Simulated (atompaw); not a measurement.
# A PAW (atompaw) potential for Tb, from input to tests

Do these settings give a usable potential? It is generated, then checked for scattering, ghosts and hardness.

Program: atompaw 4.2.0.5. Reference atom: PBE, scalar-relativistic, spherical and spin-unpolarised. All values are calculated.

**1. The design**

Typed settings, in words:

- element: terbium (Tb, Z = 65)
- type: PAW
- frozen core: [Kr] 4d10
- valence charge: 19
- reference configuration: 4f9 5s2 5p6 5d0 6s0 6p0 (charge +2)
- partial waves: 5s (bound): rc 2.45 bohr; 6s (bound, empty): rc 3.00 bohr; 5p (bound): rc 2.55 bohr; 6p (bound, empty): rc 2.80 bohr; 5d (bound, empty): rc 3.00 bohr; 5d channel at 0.3 Ry: rc 3.00 bohr; 4f (bound): rc 1.50 bohr; 4f channel at 0.8 Ry: rc 1.50 bohr
- local potential: ultrasoft scheme with l = 4 at 0 Ry, radius 2.95 bohr
- core correction: smooth core density matched at 1.70 bohr
- augmentation charge: besselshape compensation charge, radius 2.95 bohr; PAW radius 3.00 bohr; waves and projectors: custom polynom2 7 10 vanderbiltortho

The nodes and maxima of the atom's own shells, from an earlier all-electron run, set the scale for the radii.

All-electron outer shells of the reference configuration (PBE, scalar-relativistic, ld1.x):

```tsv
shell	level (eV)	outermost node (bohr)	outermost maximum (bohr)
4p	-294.13	0.28	0.53
4d	-160.70	0.26	0.55
5s	-61.42	0.64	1.18
5p	-38.69	0.69	1.35
4f	-16.82	–	0.56
6s	-14.33	1.58	3.08
5d	-13.59	0.78	1.94
6p	-10.06	1.88	3.76
```

**2. Generation**

Input file Tb.input:

```
Tb 65
GGA-PBE scalarrelativistic loggrid 2001 logderivrange -7 5 301
6 6 5 4 0 0
6 0 0
6 1 0
5 2 0
4 3 9
0 0 0
c
c
c
c
v
v
c
c
c
v
v
c
c
v
v
3
3.00 2.95 2.95 1.70
n
n
y
0.3
n
y
0.8
n
custom polynom2 7 10 vanderbiltortho besselshape
4 0 ultrasoft
2.45
3.00
2.55
2.80
3.00
3.00
1.50
1.50
PWSCFOUT
UPFDX 0.0125d0 UPFXMIN -7.d0 UPFZMESH 65.d0
END
```

Started as:

```
$ atompaw < Tb.input > Tb.log
```

Output in the file Tb (summary file):

```text
 Completed calculations for Tb (AE)

 Exchange-correlation type: GGA, Perdew-Burke-Ernzerhof

 Radial integration grid is logarithmic 
 r0 =   1.0423744E-04 h =   6.7754336E-03   n =      2001 rmax =   8.0000000E+01

 Scalar relativistic calculation

 AEatom converged in  45 iterations
   nz     =  65.00
   delta  =       7.084476529575E-15

 All Electron Orbital energies:         
  n  l      occupancy      energy
  1  0      2.0000000E+00 -3.8128268E+03
  2  0      2.0000000E+00 -6.3288554E+02
  3  0      2.0000000E+00 -1.4115310E+02
  4  0      2.0000000E+00 -2.8766101E+01
  5  0      2.0000000E+00 -4.5144184E+00
  6  0      0.0000000E+00 -1.0533103E+00
  2  1      6.0000000E+00 -5.6244377E+02
  3  1      6.0000000E+00 -1.1943330E+02
  4  1      6.0000000E+00 -2.1617880E+01
  5  1      6.0000000E+00 -2.8437869E+00
  6  1      0.0000000E+00 -7.3906250E-01
  3  2      1.0000000E+01 -9.1152930E+01
  4  2      1.0000000E+01 -1.1811016E+01
  5  2      0.0000000E+00 -9.9863831E-01
  4  3      9.0000000E+00 -1.2365203E+00

 Total energy
   Total                    :   -23416.58203551926636

 ---
 Completed calculations for Tb (SC)

 Exchange-correlation type: GGA, Perdew-Burke-Ernzerhof

 Radial integration grid is logarithmic 
 r0 =   1.0423744E-04 h =   6.7754336E-03   n =      2001 rmax =   8.0000000E+01

 Scalar relativistic calculation

 SCatom converged in   3 iterations
   nz     =  65.00
   delta  =       5.888325004395E-17

 Valence Electron Orbital energies:         
  n  l      occupancy      energy
   5  0      2.0000000E+00 -4.5144183E+00
   6  0      0.0000000E+00 -1.0533103E+00
   5  1      6.0000000E+00 -2.8437869E+00
   6  1      0.0000000E+00 -7.3906250E-01
   5  2      0.0000000E+00 -9.9863831E-01
   4  3      9.0000000E+00 -1.2365203E+00

 Total energy
   Total                    :   -23416.58203548550227
   Valence                  :     -727.17756592970386

 PAW parameters: 
       lmax =            3
         rc =    3.0122384962349251     
        irc =         1517
   rc_shape =    2.9516268046197904     
    rc_vloc =    2.9516268046197904     
    rc_core =    1.7049240023476357     
   Vloc: Non norm-conserving form with l= 4;e=   0.0000E+00
   Projector type: improved polynomial pseudization + Vanderbilt ortho.
   Bessel compensation charge shape zeroed at   2.9516E+00

 Number of basis functions     8
 No.   n  nodes  l      Energy         Cp coeff         Occ
  1    5    4    0   -0.4514418E+01  0.1400973E+03  0.2000000E+01
  2    6    5    0   -0.1053310E+01 -0.1243606E+03  0.0000000E+00
  3    5    3    1   -0.2843787E+01  0.6295433E+03  0.6000000E+01
  4    6    4    1   -0.7390625E+00 -0.2246581E+04  0.0000000E+00
  5    5    2    2   -0.9986383E+00  0.1301078E+01  0.0000000E+00
  6  999    3    2    0.3000000E+00 -0.1640388E+01  0.0000000E+00
  7    4    0    3   -0.1236520E+01  0.5306760E+01  0.9000000E+01
  8  999    1    3    0.8000000E+00 -0.7034687E+02  0.0000000E+00

 Eigenvalues of overlap operator (in the basis of projectors):
    1        7.93338314E-01
    2        2.03994751E+00
    3        3.03531241E+00
    4        5.29948367E+00
    5        3.63983101E+02
    6        9.26649341E+05
    7        4.27098624E+08
    8        5.17007588E+11

 Orbital leakage outside PAW augmentation regions
   orb  is_core?  %out_of_sphere
   1 0    T           0.00
   2 0    T           0.00
   3 0    T           0.00
   4 0    T           0.00
   5 0    F           0.26
   6 0    F          63.31
   2 1    T          -0.00
   3 1    T           0.00
   4 1    T           0.00
   5 1    F           1.70
   6 1    F          83.19
   3 2    T           0.00
   4 2    T           0.00
   5 2    F          26.06
   4 3    F           0.69

 Summary of PAW energies
   Total valence energy     :   -727.17903339732118
   Smooth energy            :     21.86289416828092
   One center               :   -749.04192756560212
   Smooth kinetic           :     19.94234460530109
   Vloc energy              :      0.49195649764071
   Smooth exch-corr         :     -3.95228553093723
   One-center xc            :   -507.21193583005328
```

Wall time 31 s (1 thread of Intel Xeon Platinum 8375C at 2.90GHz, shared host).

Partial waves on a coarse radial grid (AE all-electron, PS pseudo):

```csv
r (bohr),6p AE,6p PS,6s AE,6s PS
0.115,-0.0512,0.0002,-0.0361,0.0222
0.231,-0.0639,0.0010,-0.0786,0.0447
0.346,0.1096,0.0023,0.1445,0.0672
0.462,0.1656,0.0042,0.1882,0.0902
0.577,0.0981,0.0067,0.0688,0.1134
0.692,-0.0186,0.0098,-0.0937,0.1370
0.808,-0.1328,0.0139,-0.2268,0.1612
0.923,-0.2182,0.0188,-0.3027,0.1859
1.038,-0.2695,0.0249,-0.3228,0.2112
1.154,-0.2885,0.0323,-0.2973,0.2374
1.269,-0.2802,0.0413,-0.2390,0.2640
1.385,-0.2505,0.0522,-0.1589,0.2916
1.500,-0.2055,0.0653,-0.0680,0.3196
1.615,-0.1500,0.0811,0.0271,0.3482
1.731,-0.0875,0.1001,0.1218,0.3776
1.846,-0.0223,0.1226,0.2108,0.4072
1.962,0.0442,0.1491,0.2932,0.4372
2.077,0.1090,0.1797,0.3662,0.4669
2.192,0.1713,0.2144,0.4300,0.4961
2.308,0.2306,0.2533,0.4847,0.5247
2.423,0.2851,0.2949,0.5298,0.5516
2.538,0.3350,0.3380,0.5660,0.5763
2.654,0.3805,0.3809,0.5943,0.5980
2.769,0.4205,0.4205,0.6147,0.6156
2.885,0.4558,0.4558,0.6283,0.6284
3.000,0.4858,0.4858,0.6355,0.6355
```

**3. Logarithmic derivatives**

Taken from the files of the generation run. The phase is arctan(r·u′/u) with u = r·R, unwrapped, with energies in Ry. A pole is an energy at which the radial function vanishes at the test radius. The pseudo phase is shifted by a multiple of π to meet the all-electron one at the reference energy. Levels narrower than the energy grid can be missing from the poles. The last column is the largest difference on the grid between −1 and +1 Ry.

```tsv
channel	radius (bohr)	reference (Ry)	poles AE	poles PS	window around the reference with phases within 0.05 rad (Ry)	largest difference near zero (rad)
s	3.01	-1.05	-4.48, 1.17	-4.48, -0.13, 4.03	below -0.8	2.839
p	3.01	-0.74	-2.73, 2.44	-2.73, 1.20	below -0.2	0.139
d	3.01	-1.00	-0.38, 4.68	-0.38	below 1.5	0.003
f	3.01	-1.24	-1.21, 2.31	-1.21, 2.35	below 4.6	0.005
```

Phases (rad) along the scan:

```csv
E (Ry),s AE,s PS,d AE,d PS
-7.00,1.424,1.422,1.435,1.437
-6.52,1.416,1.414,1.429,1.431
-6.04,1.406,1.403,1.422,1.424
-5.56,1.393,1.390,1.414,1.416
-5.08,1.372,1.367,1.405,1.407
-4.60,1.167,1.155,1.394,1.396
-4.12,-1.750,-1.755,1.380,1.382
-3.64,-1.787,-1.795,1.362,1.364
-3.16,-1.823,-1.833,1.337,1.339
-2.68,-1.871,-1.884,1.300,1.303
-2.20,-1.950,-1.967,1.237,1.239
-1.72,-2.111,-2.130,1.087,1.090
-1.24,-2.575,-2.583,0.287,0.288
-0.76,-3.776,-3.822,-1.339,-1.339
-0.28,-4.366,-4.554,-1.606,-1.605
0.20,-4.558,-5.443,-1.727,-1.727
0.68,-4.652,-7.356,-1.848,-1.848
1.16,-4.711,-7.609,-2.064,-2.054
1.64,-4.758,-7.703,-2.755,-2.651
2.12,-4.801,-7.755,-3.999,-3.853
2.60,-4.849,-7.790,-4.399,-4.324
3.08,-4.914,-7.816,-4.542,-4.488
3.56,-5.021,-7.837,-4.616,-4.570
4.04,-5.271,-7.854,-4.665,-4.621
4.52,-6.168,-7.870,-4.702,-4.656
5.00,-7.248,-7.884,-4.733,-4.684
```

**4. Cutoff and ghost test in a Bessel basis**

This step uses the generator's waves and projectors in a separate script. Basis: spherical Bessel functions vanishing at 20 bohr, q² up to the cutoff; potential fixed at the reference.

All-electron valence levels (Ry): 5s -4.5144, 6s -1.0533, 5p -2.8438, 6p -0.7391, 5d -0.9986, 4f -1.2365. The lowest levels of each channel (Ry) by cutoff; the last column sums, over occupied levels, occupation times the distance from the level at 400 Ry. A positive value at high cutoff is not a bound level.

```csv
cutoff (Ry),s #1,s #2,p #1,p #2,d #1,f #1,Σ f·Δε (mRy)
8,-4.4923,-1.0530,-2.7579,-0.7343,-0.9801,-0.3017,8959.6
15,-4.5109,-1.0532,-2.8372,-0.7386,-0.9956,-0.3067,8401.2
25,-4.5138,-1.0533,-2.8422,-0.7390,-0.9980,-1.1210,1036.9
40,-4.5143,-1.0533,-2.8433,-0.7390,-0.9984,-1.1767,527.7
55,-4.5144,-1.0533,-2.8436,-0.7390,-0.9986,-1.1986,329.0
90,-4.5144,-1.0533,-2.8437,-0.7391,-0.9986,-1.2096,228.8
120,-4.5144,-1.0533,-2.8438,-0.7391,-0.9986,-1.2127,200.6
180,-4.5144,-1.0533,-2.8438,-0.7391,-0.9986,-1.2241,98.2
260,-4.5144,-1.0533,-2.8438,-0.7391,-0.9986,-1.2323,24.1
400,-4.5144,-1.0533,-2.8438,-0.7391,-0.9986,-1.2350,0.0
```

The sum stays within 10 mRy only somewhere over 300 Ry and within 1 mRy only somewhere over 300 Ry. The sum leaves out empty levels, which can need more. Ghost test: no level below the all-electron spectrum of its channel (s, p, d, f tested).

**5. Results**

| quantity | value |
| --- | --- |
| cutoffs for 10 and 1 mRy, occupied levels | over 300 Ry and over 300 Ry |
| bound ghosts | none below the valence levels; a pole at negative energy in s is suspect |
| largest phase difference near zero energy, channels read | 2.839 rad |
| lowest eigenvalue of the overlap (Bessel basis) | 0.497 (s) |
| share of valence orbitals outside the PAW sphere | 5s 0 %, 6s 63 %, 5p 2 %, 6p 83 %, 5d 26 %, 4f 1 % |
| UPF file | written |

What this shows: By its cutoff, over 300 Ry for the looser tolerance, it is very hard. The slowest occupied level is 4f: taken alone it needs over 300 Ry to come within 1 mRy, against 35 Ry for 5p. Of the channels read, s scatters worst near zero energy, by up to 2.84 rad. A step near π is an extra or missing state, not a misfit of shape. In the p channel the atom's pole at 2.44 Ry sits lower, at 1.20 Ry, in the pseudo curve. The pseudo curves have a pole with no partner nearby in the atom's: s at -0.13 Ry.
